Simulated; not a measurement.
# FH3OS2Si: the cost of one run

All numbers are computed with the Python package of the program. The levels of theory stand in the script.

## Step 1: The system

Bond lengths: O1–Si2 1.612 Å, Si2–F3 1.563 Å, Si2–S4 2.133 Å, Si2–S5 2.119 Å, O1–H6 0.986 Å, S4–H7 1.384 Å, S5–H8 1.345 Å. Angles: O1–Si2–F3 106.2°, O1–Si2–S4 110.1°, O1–Si2–S5 109.7°, F3–Si2–S4 108.6°, F3–Si2–S5 110.6°, S4–Si2–S5 111.6°, Si2–O1–H6 116.9°, Si2–S4–H7 92.7°, Si2–S5–H8 93.3°.

The script holds or builds the structure itself.

## Step 2: Script

The input, run_torsion.py:

```python
import warnings

import dft as az
from ase import Atoms


def main() -> None:
    warnings.simplefilter("ignore", az.DeckWarning)

    atoms = Atoms(["O", "Si", "F", "S", "S", "H", "H", "H"], positions=[
        (-0.3197, 0.8447, 1.1532),
        (0.3304, -0.0791, 0.0028),
        (1.7566, -0.4683, 0.5116),
        (0.5338, 1.037, -1.8039),
        (-0.8588, -1.81, -0.281),
        (0.1929, 1.6399, 1.4301),
        (-0.825, 0.99, -2.0635),
        (-0.7181, -2.2114, 0.9948),
    ])

    first = (
        az.Crystal.molecule_from_ase(atoms).calculation()
        .basis(gaussian="def2-SVP")
        .functional("pbe0")
        .relax(force_tolerance=0.02, max_steps=80)
    )
    atoms.positions = first.run(threads=1, pin="off").report["positions_ang"]

    start = atoms.get_dihedral(0, 1, 3, 6)
    energies = {}
    for turn in range(0, 360, 30):
        turned = atoms.copy()
        turned.set_dihedral(0, 1, 3, 6, start + turn, indices=[3, 6])
        job = (
            az.Crystal.molecule_from_ase(turned).calculation()
            .basis(gaussian="def2-SVP")
            .correlation("mp2")
        )
        energies[round((start + turn) % 360)] = job.run(threads=1, pin="off").report["free_energy_ev"]
    floor = min(energies.values())
    print("dihedral O0-Si1-S3-H6 (deg)   E - E(min) (kJ/mol)")
    for angle, e in sorted(energies.items()):
        print(f"{angle:8d} {96.485332 * (e - floor):14.3f}  " + "#" * int(30 * (e - floor) / max(max(energies.values()) - floor, 1e-9)))


if __name__ == "__main__":
    main()
```

## Step 3: The calls as engine input

The engine receives this input (first run):

```yaml
crystal:
  periodic: [false, false, false]
  atoms:
    - { symbol: O, position_ang: [-0.3197, 0.8447, 1.1532] }
    - { symbol: Si, position_ang: [0.3304, -0.0791, 0.0028] }
    - { symbol: F, position_ang: [1.7566, -0.4683, 0.5116] }
    - { symbol: S, position_ang: [0.5338, 1.037, -1.8039] }
    - { symbol: S, position_ang: [-0.8588, -1.81, -0.281] }
    - { symbol: H, position_ang: [0.1929, 1.6399, 1.4301] }
    - { symbol: H, position_ang: [-0.825, 0.99, -2.0635] }
    - { symbol: H, position_ang: [-0.7181, -2.2114, 0.9948] }
basis:
  gaussian:
    orbitals: def2-SVP
hamiltonian:
  xc: pbe0
relax:
  f_tol: 0.02
  max_steps: 80
```

## Step 4: The run

The run is started by

```sh
> python run_torsion.py
```

**Question.** How long does this script take on 1 thread of Intel Xeon 6975P-C (Granite Rapids), shared host, and how much memory does it need?

About 49 s, with a peak of 0.29 GiB.
